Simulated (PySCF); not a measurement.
# C₆H₁₃N: runs on many settings, part 3 of 3

PySCF 2.14.0. Atoms count from 0.

## Step 6: Spin-spin couplings: HF/6-311G**

What the job is given:

```
{"job": {"kind": "j", "xc": "HF", "basis": "6-311G**"}, "charge": 0, "multiplicity": 1}
C     -2.488103     1.446718    -0.875019
C     -2.303727     0.424432    -0.060996
C     -1.725601    -0.893043    -0.469077
C     -0.391200    -1.153997     0.235733
N      0.620365    -0.248686    -0.267961
C      1.897672    -0.370634     0.404905
C      2.891202     0.635346    -0.158196
H     -2.236660     1.386089    -1.921242
H     -2.902068     2.381979    -0.536873
H     -2.558140     0.511461     0.988693
H     -2.422235    -1.691867    -0.202509
H     -1.561634    -0.913266    -1.546796
H     -0.055042    -2.174676     0.024133
H     -0.529030    -1.067274     1.330819
H      0.281495     0.707311    -0.191330
H      2.263390    -1.388131     0.230290
H      1.809774    -0.233754     1.499730
H      2.561524     1.651753     0.046995
H      3.870623     0.490708     0.290347
H      2.972248     0.510212    -1.234377
```

Level: HF/6-311G** indirect spin-spin coupling, non-relativistic, gas phase.

Output:

```text
final grid: 148080 points
cycle   1  E = -289.1873271945  dE =  1.382e+00  |g| = 4.700e-01  |ddm| = 3.181e+00
cycle   2  E = -289.2597769684  dE = -7.245e-02  |g| = 1.458e-01  |ddm| = 4.974e-01
cycle   3  E = -289.2658893920  dE = -6.112e-03  |g| = 5.992e-02  |ddm| = 1.742e-01
cycle   4  E = -289.2669036105  dE = -1.014e-03  |g| = 1.003e-02  |ddm| = 6.091e-02
cycle   5  E = -289.2669342678  dE = -3.066e-05  |g| = 3.001e-03  |ddm| = 1.275e-02
cycle   6  E = -289.2669379569  dE = -3.689e-06  |g| = 8.000e-04  |ddm| = 4.396e-03
cycle   7  E = -289.2669383085  dE = -3.515e-07  |g| = 2.314e-04  |ddm| = 1.718e-03
cycle   8  E = -289.2669383488  dE = -4.032e-08  |g| = 7.191e-05  |ddm| = 6.738e-04
cycle   9  E = -289.2669383517  dE = -2.890e-09  |g| = 2.112e-05  |ddm| = 1.652e-04
cycle  10  E = -289.2669383519  dE = -2.756e-10  |g| = 8.379e-06  |ddm| = 4.433e-05
converged SCF energy = -289.2669383519

Indirect spin-spin couplings (Hz)
  i      j    bonds     total        FC       PSO       DSO        SD
  0 C    1 C    1    217.709   227.289    -9.726     0.146         -
  0 C    2 C    2    -43.697   -43.346    -0.311    -0.040         -
  0 C    3 C    3     38.164    38.150     0.060    -0.046         -
  0 C    4 N    4      1.405     1.349    -0.000    -0.004     0.060
  0 C    5 C    5     -0.177    -0.169     0.026    -0.034         -
  0 C    6 C    6      0.205     0.206     0.012    -0.013         -
  0 C    7 H    1    244.783   243.927     0.229     0.627         -
  0 C    8 H    1    244.878   243.983     0.312     0.582         -
  0 C    9 H    2    -77.137   -75.312    -1.294    -0.532         -
  0 C   10 H    3     56.752    56.917     0.244    -0.410         -
  0 C   11 H    3     13.131    13.484    -0.389     0.036         -
  0 C   12 H    4     -0.597    -0.543     0.294    -0.348         -
  0 C   13 H    4     -3.688    -3.650     0.202    -0.240         -
  0 C   14 H    5     -1.797    -1.892    -0.272     0.367         -
  0 C   15 H    6      1.005     1.040     0.172    -0.207         -
  1 C    2 C    1    107.545   108.563    -1.239     0.220         -
  1 C    3 C    2    -42.451   -42.322    -0.171     0.041         -
  1 C    4 N    3     -1.844    -1.802     0.014    -0.015    -0.041
  1 C    5 C    4     -0.156    -0.160     0.035    -0.031         -
  1 C    6 C    5     -0.239    -0.239     0.022    -0.022         -
  1 C    7 H    2    -82.149   -80.147    -1.505    -0.496         -
  1 C    8 H    2    -81.584   -79.700    -1.352    -0.532         -
  1 C    9 H    1    238.854   238.005    -0.021     0.870         -
  1 C   10 H    2    -65.213   -65.116    -0.002    -0.096         -
  1 C   11 H    2    -18.528   -18.146    -0.271    -0.111         -
  1 C   12 H    3     11.146    11.223     0.311    -0.387         -
  1 C   13 H    3      8.127     8.085    -0.110     0.153         -
  1 C   14 H    4      1.605     1.388    -0.302     0.520         -
  1 C   15 H    5     -0.900    -0.874     0.183    -0.210         -
  2 C    3 C    1     73.663    73.819    -0.386     0.230         -
  2 C    4 N    2     -0.317    -0.410     0.087    -0.016     0.022
  2 C    5 C    3      6.411     6.459     0.015    -0.063         -
  2 C    7 H    3     33.110    33.241    -0.154     0.024         -
  2 C    8 H    3     37.652    37.812     0.307    -0.467         -
  2 C    9 H    2    -25.538   -25.360     0.023    -0.201         -
  2 C   10 H    1    165.048   163.245     0.908     0.895         -
  2 C   11 H    1    156.372   154.760     0.661     0.951         -
  2 C   12 H    2    -11.496   -11.423     0.009    -0.081         -
  2 C   13 H    2     -9.930    -9.898     0.034    -0.066         -
  2 C   14 H    3      1.767     1.760    -0.150     0.157         -
  2 C   16 H    4     -0.580    -0.540     0.167    -0.207         -
  3 C    4 N    1    -17.304   -16.920     0.342    -0.100    -0.626
  3 C    5 C    2     -4.544    -4.299    -0.249     0.005         -
  3 C    6 C    3      6.670     6.724     0.017    -0.071         -
  3 C    7 H    4    -23.350   -23.308     0.095    -0.138         -
  3 C    8 H    4    -23.265   -23.212     0.213    -0.266         -
  3 C    9 H    3     23.514    23.518    -0.049     0.046         -
  3 C   10 H    2    -26.946   -26.915     0.022    -0.054         -
  3 C   11 H    2    -14.862   -14.871     0.047    -0.038         -
  3 C   12 H    1    161.073   159.675     0.408     0.990         -
  3 C   13 H    1    152.990   151.523     0.443     1.024         -
  3 C   14 H    2     -9.542    -9.509     0.177    -0.210         -
  3 C   15 H    3      1.298     1.334    -0.101     0.065         -
  3 C   16 H    3      2.926     2.948    -0.083     0.061         -
  3 C   17 H    4     -0.646    -0.593     0.181    -0.235         -
  3 C   18 H    4      1.050     1.094     0.250    -0.294         -
  3 C   19 H    4     -0.585    -0.530     0.179    -0.233         -
  4 N    5 C    1    -17.096   -16.620     0.260    -0.096    -0.639
  4 N    6 C    2     -1.045    -1.174     0.111    -0.006     0.025
  4 N    7 H    5     -0.836    -0.828     0.010    -0.037     0.019
  4 N    8 H    5     -0.876    -0.780    -0.056     0.054    -0.094
  4 N    9 H    4      0.884     0.886    -0.057     0.038     0.018
  4 N   10 H    3     -6.165    -6.235    -0.104     0.162     0.011
  4 N   11 H    3     -1.928    -1.915     0.036    -0.079     0.030
  4 N   12 H    2      0.236     0.279    -0.080     0.019     0.018
  4 N   13 H    2      2.362     2.355    -0.111     0.065     0.053
  4 N   14 H    1    -78.368   -75.538    -2.470    -0.458     0.098
  4 N   15 H    2      0.723     0.794    -0.104     0.023     0.009
  4 N   16 H    2      2.497     2.472    -0.106     0.075     0.057
  4 N   17 H    3     -1.371    -1.322    -0.061    -0.013     0.025
  4 N   18 H    3     -7.350    -7.412    -0.109     0.171     0.000
  4 N   19 H    3     -1.522    -1.532     0.039    -0.049     0.020
  5 C    6 C    1     63.094    63.237    -0.325     0.182         -
  5 C   10 H    4      0.596     0.638     0.252    -0.294         -
  5 C   11 H    4     -0.562    -0.513     0.178    -0.227         -
  5 C   12 H    3      1.444     1.487    -0.080     0.037         -
  5 C   13 H    3      3.188     3.205    -0.087     0.069         -
  5 C   14 H    2     -9.861    -9.801     0.195    -0.255         -
  5 C   15 H    1    158.170   156.756     0.464     0.950         -
  5 C   16 H    1    151.670   150.208     0.509     0.953         -
  5 C   17 H    2    -12.856   -12.808     0.105    -0.153         -
  5 C   18 H    2    -10.034   -10.002     0.130    -0.161         -
  5 C   19 H    2    -13.231   -13.203     0.119    -0.147         -
  6 C    8 H    7     -0.151    -0.135     0.068    -0.084         -
  6 C   12 H    4     -0.481    -0.428     0.187    -0.240         -
  6 C   13 H    4     -0.649    -0.599     0.184    -0.234         -
  6 C   14 H    3      2.301     2.285    -0.057     0.073         -
  6 C   15 H    2    -11.999   -11.914     0.114    -0.199         -
  6 C   16 H    2     -8.904    -8.804     0.093    -0.193         -
  6 C   17 H    1    144.803   143.034     1.115     0.654         -
  6 C   18 H    1    144.631   142.885     1.132     0.614         -
  6 C   19 H    1    149.706   148.069     0.992     0.645         -
  7 H    8 H    2    -52.504   -52.198     3.169    -3.475         -
  7 H    9 H    3     61.410    62.447     2.244    -3.281         -
  7 H   10 H    4    -34.164   -33.905     0.974    -1.233         -
  7 H   11 H    4     -5.041    -5.265    -1.458     1.682         -
  7 H   12 H    5      0.512     0.682     0.778    -0.949         -
  7 H   13 H    5      1.933     2.148     0.942    -1.157         -
  7 H   14 H    6      1.371     1.203    -0.947     1.115         -
  7 H   15 H    7     -0.750    -0.637     0.532    -0.645         -
  7 H   16 H    7     -0.175    -0.057     0.523    -0.641         -
  8 H    9 H    3     55.404    55.854     0.216    -0.666         -
  8 H   10 H    4    -33.761   -33.441     1.336    -1.655         -
  8 H   11 H    4     -5.438    -5.055     1.257    -1.640         -
  8 H   12 H    5      0.741     0.981     1.134    -1.374         -
  8 H   13 H    5      1.992     2.155     0.655    -0.818         -
  8 H   14 H    6      1.280     1.247    -0.282     0.315         -
  8 H   15 H    7     -0.790    -0.638     0.718    -0.870         -
  9 H   10 H    3     34.922    34.972     0.400    -0.450         -
  9 H   11 H    3     15.328    15.850     2.292    -2.814         -
  9 H   12 H    4     -1.472    -1.252     1.180    -1.401         -
  9 H   13 H    4     -2.310    -2.557    -1.151     1.397         -
  9 H   14 H    5     -0.934    -1.021    -0.456     0.543         -
  9 H   15 H    6      0.451     0.583     0.697    -0.829         -
  9 H   18 H    7     -0.170    -0.069     0.519    -0.620         -
 10 H   11 H    2    -26.705   -26.538     1.990    -2.156         -
 10 H   12 H    3      6.728     6.740    -0.001    -0.010         -
 10 H   13 H    3      4.159     4.214     0.291    -0.346         -
 10 H   14 H    4     -0.309    -0.006     1.430    -1.733         -
 10 H   15 H    5     -0.718    -0.594     0.689    -0.813         -
 10 H   16 H    5     -0.346    -0.208     0.766    -0.905         -
 10 H   18 H    6      0.151     0.291     0.770    -0.911         -
 11 H   12 H    3      3.843     3.917     0.257    -0.330         -
 11 H   13 H    3     12.554    12.998     2.213    -2.657         -
 11 H   14 H    4     -0.411    -0.390    -0.173     0.152         -
 11 H   15 H    5     -0.173    -0.067     0.452    -0.558         -
 11 H   16 H    5     -0.165     0.030     0.994    -1.190         -
 12 H   13 H    2    -20.264   -20.123     1.660    -1.801         -
 12 H   14 H    3     15.086    15.614     2.907    -3.435         -
 12 H   15 H    4     -0.276    -0.513    -1.389     1.626         -
 12 H   18 H    5     -0.392    -0.245     0.738    -0.885         -
 13 H   14 H    3      1.698     1.869     0.484    -0.656         -
 13 H   18 H    5     -0.384    -0.241     0.731    -0.874         -
 13 H   19 H    5     -0.153     0.052     1.002    -1.207         -
 14 H   15 H    3     15.212    15.745     2.943    -3.476         -
 14 H   16 H    3      2.089     2.272     0.493    -0.676         -
 14 H   17 H    4     -0.257    -0.538    -1.474     1.755         -
 14 H   18 H    4     -1.090    -0.810     1.332    -1.613         -
 14 H   19 H    4     -0.550    -0.470     0.117    -0.197         -
 15 H   16 H    2    -20.173   -20.009     1.759    -1.923         -
 15 H   17 H    3     14.963    15.472     2.337    -2.846         -
 15 H   18 H    3      4.757     4.860     0.314    -0.417         -
 15 H   19 H    3      4.950     5.072     0.384    -0.506         -
 16 H   17 H    3      5.683     5.797     0.313    -0.427         -
 16 H   18 H    3      3.018     3.134     0.371    -0.487         -
 16 H   19 H    3     14.004    14.499     2.333    -2.828         -
 17 H   18 H    2    -24.182   -23.920     2.448    -2.710         -
 17 H   19 H    2    -23.399   -23.152     2.350    -2.596         -
 18 H   19 H    2    -24.126   -23.832     2.469    -2.762         -
```

Run time: 66 s. Hardware: 1 thread of Arm Neoverse N1, shared host; peak memory 0.86 GiB.

The run ended normally, but its values are not to be used for the molecule: the reference is near a triplet instability, so Fermi-contact and spin-dipole terms are unreliable. Its HOMO lies at -9.71 eV, against -6.28 eV in step 5 (PBE0/IGLO-II), a different level, so the two don't compare directly.

## Step 7: Run by run: NMR shifts

Shifts (ppm) of some atoms, chosen among heavy atoms and hydrogens apart, with basis size and wall time:

```
              run     C1     C0    C3    C6    H9   H14    N4  functions     time
    PBE0/pcSseg-1  147.4  124.2  53.0  17.9  6.01  0.10  66.0        184     51 s
PW91/ANO-RCC-VDZP  140.5  114.1  54.5  16.8  6.24  0.36  84.9        163  4.7 min
```

## Step 8: Results

This closing draws on all 3 parts.

```
                                                              quantity                                               value
                                13C shifts against TMS (PBE0/pcSseg-1)            147.4, 124.2, 53.0, 49.4, 40.6, 17.9 ppm
1H shifts against TMS (PBE0/pcSseg-1, means over atoms taken as alike)  6.01, 5.49, 5.36, 2.72, 2.70, 2.43, 1.17, 0.10 ppm
                                15N shifts against NH3 (PBE0/pcSseg-1)                                            66.0 ppm
                                       lowest singlet (PBE0/def2-SVPD)                         5.55 eV (223 nm), f = 0.012
                              brightest single state of those computed                         state 6, 7.32 eV, f = 0.185
                                                        lowest triplet                                             4.47 eV
                          largest coupling of the table (PBE0/IGLO-II)                             1J(C,H) C0–H8, 144.9 Hz
                                              range of the shift of N4                                    66.0 to 84.9 ppm
                                         property runs in this session     5, of which 0 failed and 1 gave unsound results
```

In words: Single values in the summary come from the first run of each kind that ended normally (PBE0/pcSseg-1; PBE0/def2-SVPD; PBE0/IGLO-II), which need not be the best level. The most deshielded carbon is C1 (alkene CH), at 147.4 ppm: the olefinic region. The most deshielded hydrogen is H9 (hydrogen on an alkene CH), at 6.01 ppm: a vinylic proton, deshielded by the sp2 carbon and the C=C anisotropy. At PBE0/pcSseg-1: The largest span, 234 ppm, is at C1, where the paramagnetic term is -219 ppm. The lowest singlet, at 5.55 eV, is HOMO→LUMO 0.98 and is weak; of the 6 states computed, the strongest absorption comes from state 6 at 7.32 eV (the last computed, so partners may be missing). The lowest triplet lies 1.08 eV below the lowest singlet (triplets in Tamm-Dancoff, singlets in full TDDFT). States above −ε(HOMO) lie where TDDFT describes them poorly and they hang on the basis; the brightest is among them. In the run at PBE0/IGLO-II, the largest coupling of the table is C0–H8, 144.9 Hz, of which the Fermi-contact term gives 144.0 Hz. Couplings across rotatable bonds belong to this one conformer; where others are populated, the observed values are averages, and the simulated multiplets take (2 J gauche + J anti)/3 across rotating chain bonds. In ppm, N4 moves most: its shift spreads over 19.0 ppm, from 66.0 (PBE0/pcSseg-1) to 84.9 (PW91/ANO-RCC-VDZP). Part of that comes from the computed reference.
